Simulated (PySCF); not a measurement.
# C₆H₁₉NSi₂: NMR shifts at several levels of theory, part 2 of 2

PySCF 2.14.0. Atoms count from 0.

## (5) Nuclear shieldings: wB97X-D/pcSseg-1

What the job is given:

```
{"job": {"kind": "nmr", "xc": "wB97X-D", "basis": "pcSseg-1", "pop": false}, "charge": 0, "multiplicity": 1}
C     -2.653222     0.829868     1.552226
Si    -1.577654     0.024400     0.236459
C     -1.732658     0.961102    -1.387389
C     -2.147704    -1.750902    -0.026766
N      0.078144     0.091703     0.791467
Si     1.589312    -0.002990    -0.082690
C      1.485664    -1.338231    -1.404473
C      2.931088    -0.435843     1.162041
C      2.014202     1.632829    -0.911822
H     -2.578685     0.293439     2.512244
H     -3.713033     0.822705     1.251228
H     -2.353715     1.876144     1.721311
H     -1.112943     0.511652    -2.179307
H     -1.420598     2.010042    -1.265695
H     -2.776247     0.952919    -1.740619
H     -1.536973    -2.246311    -0.798161
H     -2.049322    -2.333380     0.903111
H     -3.201254    -1.795652    -0.347491
H      0.182462     0.158434     1.799885
H      1.262320    -2.318247    -0.954623
H      2.439193    -1.420857    -1.950502
H      0.699952    -1.118039    -2.144409
H      3.912098    -0.515154     0.666961
H      3.016292     0.337043     1.943187
H      2.720833    -1.398528     1.654257
H      2.997845     1.588312    -1.407101
H      2.039205     2.449904    -0.173593
H      1.263517     1.892948    -1.674797
```

Method: GIAO wB97X-D/pcSseg-1 NMR shielding, non-relativistic, gas phase.

The log of the run:

```text
coarse grid: 22608 points
cycle   1  E = -873.6449558589  dE =  5.256e-01  |g| = 5.991e-01  |ddm| = 4.462e+00
cycle   2  E = -873.6789725255  dE = -3.402e-02  |g| = 5.016e-01  |ddm| = 8.556e-01
cycle   3  E = -873.7332921930  dE = -5.432e-02  |g| = 6.596e-02  |ddm| = 4.056e-01
cycle   4  E = -873.7340926957  dE = -8.005e-04  |g| = 3.308e-02  |ddm| = 8.164e-02
cycle   5  E = -873.7343527541  dE = -2.601e-04  |g| = 1.642e-03  |ddm| = 3.021e-02
cycle   6  E = -873.7343538559  dE = -1.102e-06  |g| = 6.372e-04  |ddm| = 4.875e-03
final grid: 204160 points
cycle   7  E = -873.7935413761  dE = -3.087e-04  |g| = 7.050e-03  |ddm| = 4.784e-02
cycle   8  E = -873.7935459166  dE = -4.540e-06  |g| = 6.292e-03  |ddm| = 1.120e-02
cycle   9  E = -873.7935534431  dE = -7.527e-06  |g| = 9.419e-04  |ddm| = 4.675e-03
cycle  10  E = -873.7935536548  dE = -2.117e-07  |g| = 3.947e-04  |ddm| = 1.436e-03
cycle  11  E = -873.7935536951  dE = -4.022e-08  |g| = 7.031e-05  |ddm| = 5.010e-04
cycle  12  E = -873.7935536967  dE = -1.666e-09  |g| = 1.559e-05  |ddm| = 1.287e-04
cycle  13  E = -873.7935536968  dE = -1.196e-10  |g| = 3.639e-06  |ddm| = 5.120e-05
converged SCF energy = -873.7935536968

GIAO shielding tensors (ppm)
atom      isotropic    diamagn.    paramagn.     s11        s22        s33       span
  0 C      183.180     256.343     -73.164    175.333    183.391    190.816     15.483
  1 Si     348.820     883.689    -534.869    330.555    346.473    369.430     38.875
  2 C      182.427     259.113     -76.686    176.105    183.931    187.244     11.140
  3 C      180.125     257.844     -77.719    172.329    179.756    188.290     15.961
  4 N      228.256     332.973    -104.717    206.594    228.933    249.241     42.647
  5 Si     348.842     883.687    -534.845    328.777    348.888    368.860     40.083
  6 C      181.940     259.074     -77.134    175.259    183.187    187.374     12.115
  7 C      183.448     256.401     -72.953    175.386    183.981    190.976     15.591
  8 C      180.244     257.894     -77.649    172.161    180.293    188.279     16.118
  9 H       31.360      31.712      -0.352     27.305     29.149     37.627     10.322
 10 H       31.460      29.532       1.928     27.136     28.645     38.601     11.465
 11 H       31.301      32.345      -1.044     27.000     29.356     37.546     10.546
 12 H       31.061      36.019      -4.958     26.910     30.390     35.882      8.973
 13 H       31.216      34.405      -3.190     27.372     29.370     36.904      9.532
 14 H       31.421      31.099       0.322     27.077     28.451     38.734     11.657
 15 H       31.159      35.056      -3.896     26.491     30.757     36.229      9.738
 16 H       31.332      32.713      -1.381     27.927     28.632     37.437      9.510
 17 H       31.514      30.511       1.003     27.331     28.513     38.699     11.368
 18 H       31.680      37.796      -6.116     22.803     31.517     40.719     17.916
 19 H       31.237      34.243      -3.006     27.502     29.240     36.970      9.468
 20 H       31.428      31.093       0.336     27.111     28.459     38.715     11.603
 21 H       31.060      35.985      -4.926     26.902     30.447     35.829      8.927
 22 H       31.459      29.550       1.909     27.121     28.641     38.616     11.495
 23 H       31.342      31.745      -0.403     27.268     29.114     37.645     10.378
 24 H       31.319      32.344      -1.025     27.033     29.357     37.566     10.532
 25 H       31.521      30.544       0.977     27.310     28.543     38.708     11.398
 26 H       31.319      32.836      -1.517     27.887     28.623     37.446      9.559
 27 H       31.129      35.103      -3.975     26.476     30.779     36.131      9.656
```

Wall time 72 s (8 threads of Arm Neoverse V2, shared host).

Key values: δ C0 2.6, Si1 4.1, N4 35.7, H9 0.07, H18 -0.30 ppm (means over like atoms).

## (6) Shielding tensors: KT2/pcSseg-1

The job, as its differences from that of step 5:

```diff
@@ -1,2 +1,2 @@
-{"job": {"kind": "nmr", "xc": "wB97X-D", "basis": "pcSseg-1", "pop": false}, "charge": 0, "multiplicity": 1}
+{"job": {"kind": "nmr", "xc": "KT2", "basis": "pcSseg-1", "pop": false}, "charge": 0, "multiplicity": 1}
 C     -2.653222     0.829868     1.552226
```

With the program's defaults for keys left out, this is: GIAO KT2/pcSseg-1 NMR shielding, non-relativistic, gas phase.

The log of the run:

```text
coarse grid: 22608 points
cycle   1  E = -883.7027449647  dE =  2.517e-01  |g| = 9.906e-01  |ddm| = 4.651e+00
cycle   2  E = -883.3641729886  dE =  3.386e-01  |g| = 1.488e+00  |ddm| = 2.582e+00
cycle   3  E = -883.9552161875  dE = -5.910e-01  |g| = 1.908e-01  |ddm| = 1.849e+00
cycle   4  E = -883.9636410721  dE = -8.425e-03  |g| = 5.441e-02  |ddm| = 2.647e-01
cycle   5  E = -883.9642720409  dE = -6.310e-04  |g| = 1.056e-02  |ddm| = 5.214e-02
cycle   6  E = -883.9643039427  dE = -3.190e-05  |g| = 3.630e-03  |ddm| = 1.896e-02
cycle   7  E = -883.9643066644  dE = -2.722e-06  |g| = 5.256e-04  |ddm| = 4.289e-03
final grid: 204160 points
cycle   8  E = -883.9946243371  dE = -2.359e-04  |g| = 2.598e-02  |ddm| = 5.517e-02
cycle   9  E = -883.9944845588  dE =  1.398e-04  |g| = 3.390e-02  |ddm| = 4.597e-02
cycle  10  E = -883.9947513834  dE = -2.668e-04  |g| = 4.518e-03  |ddm| = 3.113e-02
cycle  11  E = -883.9947548658  dE = -3.482e-06  |g| = 1.949e-03  |ddm| = 6.530e-03
cycle  12  E = -883.9947557950  dE = -9.292e-07  |g| = 1.859e-04  |ddm| = 2.080e-03
cycle  13  E = -883.9947558031  dE = -8.075e-09  |g| = 5.381e-05  |ddm| = 2.947e-04
cycle  14  E = -883.9947558040  dE = -8.838e-10  |g| = 6.543e-06  |ddm| = 7.826e-05
converged SCF energy = -883.9947558040

GIAO shielding tensors (ppm)
atom      isotropic    diamagn.    paramagn.     s11        s22        s33       span
  0 C      181.698     255.996     -74.299    172.807    181.346    190.940     18.132
  1 Si     356.112     887.255    -531.144    336.841    353.186    378.308     41.467
  2 C      180.733     258.529     -77.796    173.639    181.858    186.701     13.062
  3 C      178.353     257.306     -78.953    170.047    177.198    187.814     17.767
  4 N      220.403     331.066    -110.663    199.336    218.849    243.025     43.689
  5 Si     356.145     887.261    -531.116    334.913    355.631    377.890     42.977
  6 C      180.229     258.516     -78.287    172.789    181.071    186.828     14.039
  7 C      181.951     256.067     -74.116    172.727    181.979    191.149     18.422
  8 C      178.461     257.383     -78.922    169.917    177.691    187.775     17.858
  9 H       31.151      31.620      -0.469     27.251     28.987     37.214      9.963
 10 H       31.243      29.558       1.685     27.023     28.492     38.215     11.192
 11 H       31.094      32.226      -1.132     26.959     29.164     37.159     10.200
 12 H       30.794      35.702      -4.908     26.782     30.232     35.367      8.586
 13 H       30.998      34.184      -3.186     27.253     29.269     36.472      9.219
 14 H       31.194      31.030       0.164     26.978     28.311     38.294     11.316
 15 H       30.968      34.802      -3.834     26.517     30.619     35.769      9.253
 16 H       31.115      32.557      -1.442     27.931     28.438     36.976      9.045
 17 H       31.238      30.483       0.755     27.115     28.310     38.290     11.175
 18 H       31.345      37.663      -6.319     22.822     31.380     39.833     17.011
 19 H       31.021      34.034      -3.013     27.389     29.140     36.533      9.144
 20 H       31.195      31.032       0.164     26.993     28.311     38.282     11.289
 21 H       30.795      35.674      -4.879     26.784     30.298     35.303      8.520
 22 H       31.245      29.581       1.664     27.014     28.490     38.230     11.216
 23 H       31.130      31.653      -0.523     27.210     28.950     37.230     10.020
 24 H       31.106      32.231      -1.124     26.980     29.168     37.171     10.191
 25 H       31.246      30.521       0.725     27.101     28.345     38.292     11.191
 26 H       31.103      32.683      -1.580     27.881     28.435     36.992      9.111
 27 H       30.935      34.855      -3.920     26.493     30.646     35.666      9.173
```

It took 36 s on 8 threads of Arm Neoverse V2, shared host.

In short: δ C0 3.0, Si1 4.9, N4 43.9, H9 0.09, H18 -0.17 ppm (means over like atoms).

## (7) NMR shieldings: HF/pcSseg-1

The job, as its differences from that of step 6:

```diff
@@ -1,2 +1,2 @@
-{"job": {"kind": "nmr", "xc": "KT2", "basis": "pcSseg-1", "pop": false}, "charge": 0, "multiplicity": 1}
+{"job": {"kind": "nmr", "xc": "HF", "basis": "pcSseg-1", "pop": false}, "charge": 0, "multiplicity": 1}
 C     -2.653222     0.829868     1.552226
```

Level: GIAO HF/pcSseg-1 NMR shielding, non-relativistic, gas phase.

The log of the run:

```text
final grid: 204160 points
cycle   1  E = -870.5381643858  dE =  8.883e-01  |g| = 4.976e-01  |ddm| = 4.340e+00
cycle   2  E = -870.6225394098  dE = -8.438e-02  |g| = 1.620e-01  |ddm| = 6.491e-01
cycle   3  E = -870.6300274869  dE = -7.488e-03  |g| = 8.637e-02  |ddm| = 2.384e-01
cycle   4  E = -870.6318186319  dE = -1.791e-03  |g| = 7.613e-03  |ddm| = 8.398e-02
cycle   5  E = -870.6318441364  dE = -2.550e-05  |g| = 2.055e-03  |ddm| = 1.340e-02
cycle   6  E = -870.6318462940  dE = -2.158e-06  |g| = 5.189e-04  |ddm| = 4.413e-03
cycle   7  E = -870.6318464222  dE = -1.282e-07  |g| = 1.560e-04  |ddm| = 8.698e-04
cycle   8  E = -870.6318464344  dE = -1.223e-08  |g| = 2.506e-05  |ddm| = 3.258e-04
cycle   9  E = -870.6318464348  dE = -4.261e-10  |g| = 6.874e-06  |ddm| = 7.055e-05
converged SCF energy = -870.6318464348

GIAO shielding tensors (ppm)
atom      isotropic    diamagn.    paramagn.     s11        s22        s33       span
  0 C      189.481     255.743     -66.262    182.879    189.903    195.661     12.783
  1 Si     392.008     879.386    -487.378    377.912    390.275    407.835     29.923
  2 C      189.146     258.534     -69.388    183.689    191.027    192.724      9.035
  3 C      187.136     257.320     -70.185    180.432    187.146    193.828     13.397
  4 N      243.685     336.217     -92.532    224.248    245.870    260.936     36.689
  5 Si     392.053     879.381    -487.329    376.229    392.668    407.261     31.031
  6 C      188.745     258.470     -69.724    182.972    190.404    192.859      9.887
  7 C      189.717     255.783     -66.067    182.950    190.415    195.785     12.836
  8 C      187.269     257.347     -70.079    180.253    187.718    193.835     13.582
  9 H       31.679      31.900      -0.221     27.315     29.331     38.392     11.077
 10 H       31.782      29.744       2.038     27.172     28.796     39.376     12.204
 11 H       31.608      32.504      -0.897     26.998     29.559     38.266     11.268
 12 H       31.465      36.101      -4.636     27.011     30.565     36.821      9.810
 13 H       31.552      34.541      -2.990     27.480     29.463     37.713     10.233
 14 H       31.739      31.316       0.422     27.080     28.562     39.573     12.493
 15 H       31.498      35.145      -3.647     26.467     30.901     37.125     10.658
 16 H       31.659      32.923      -1.264     27.902     28.828     38.246     10.344
 17 H       31.868      30.746       1.122     27.412     28.680     39.511     12.100
 18 H       32.148      38.318      -6.170     22.555     31.472     42.417     19.862
 19 H       31.575      34.382      -2.807     27.606     29.334     37.784     10.178
 20 H       31.748      31.305       0.443     27.122     28.574     39.549     12.428
 21 H       31.464      36.060      -4.596     26.997     30.615     36.780      9.783
 22 H       31.777      29.756       2.022     27.153     28.788     39.390     12.238
 23 H       31.662      31.927      -0.265     27.281     29.298     38.407     11.126
 24 H       31.630      32.501      -0.870     27.040     29.559     38.292     11.251
 25 H       31.874      30.774       1.099     27.388     28.707     39.526     12.138
 26 H       31.644      33.035      -1.391     27.868     28.817     38.248     10.380
 27 H       31.471      35.186      -3.716     26.459     30.916     37.038     10.579
```

Run time: 30 s. Hardware: 8 threads of Arm Neoverse V2, shared host.

In short: δ C0 2.3, Si1 1.4, N4 22.0, H9 0.04, H18 -0.46 ppm (means over like atoms).

## (8) Comparing the runs: NMR shifts

Shifts (ppm), means over like atoms, with basis size and wall time:

```tsv
run	C0	H9	H18	Si1	N4	functions	time
PBE0/pcSseg-1	2.6	0.07	-0.28	4.0	38.4	262	53 s
PBE/pcSseg-1	2.7	0.08	-0.23	3.8	45.7	262	35 s
wB97X-D/pcSseg-1	2.6	0.07	-0.30	4.1	35.7	262	72 s
KT2/pcSseg-1	3.0	0.09	-0.17	4.9	43.9	262	36 s
HF/pcSseg-1	2.3	0.04	-0.46	1.4	22.0	262	30 s
```

## (9) Results

The summary covers parts 1 to 2.

```
                                                                quantity                 value
                                                             point group                    C1
                                    rotational constants (main isotopes)  1.62, 0.66, 0.66 GHz
 13C shifts against TMS (PBE0/pcSseg-1, means over atoms taken as alike)               2.6 ppm
  1H shifts against TMS (PBE0/pcSseg-1, means over atoms taken as alike)       0.07, -0.28 ppm
29Si shifts against TMS (PBE0/pcSseg-1, means over atoms taken as alike)               4.0 ppm
                                  15N shifts against NH3 (PBE0/pcSseg-1)              38.4 ppm
                                                range of the shift of N4      22.0 to 45.7 ppm
```

Single values in the summary come from the first run of each kind that ended normally (PBE0/pcSseg-1), which need not be the best level. Over 7 steps the energy fell by 0.138 eV; of the close pairs, Si1–C3 changed most, 1.909 to 1.883 Å. No frequency check was run at this level, so the end point may be a saddle. In ppm, N4 moves most: its shift spreads over 23.7 ppm, from 22.0 (HF/pcSseg-1) to 45.7 (PBE/pcSseg-1).
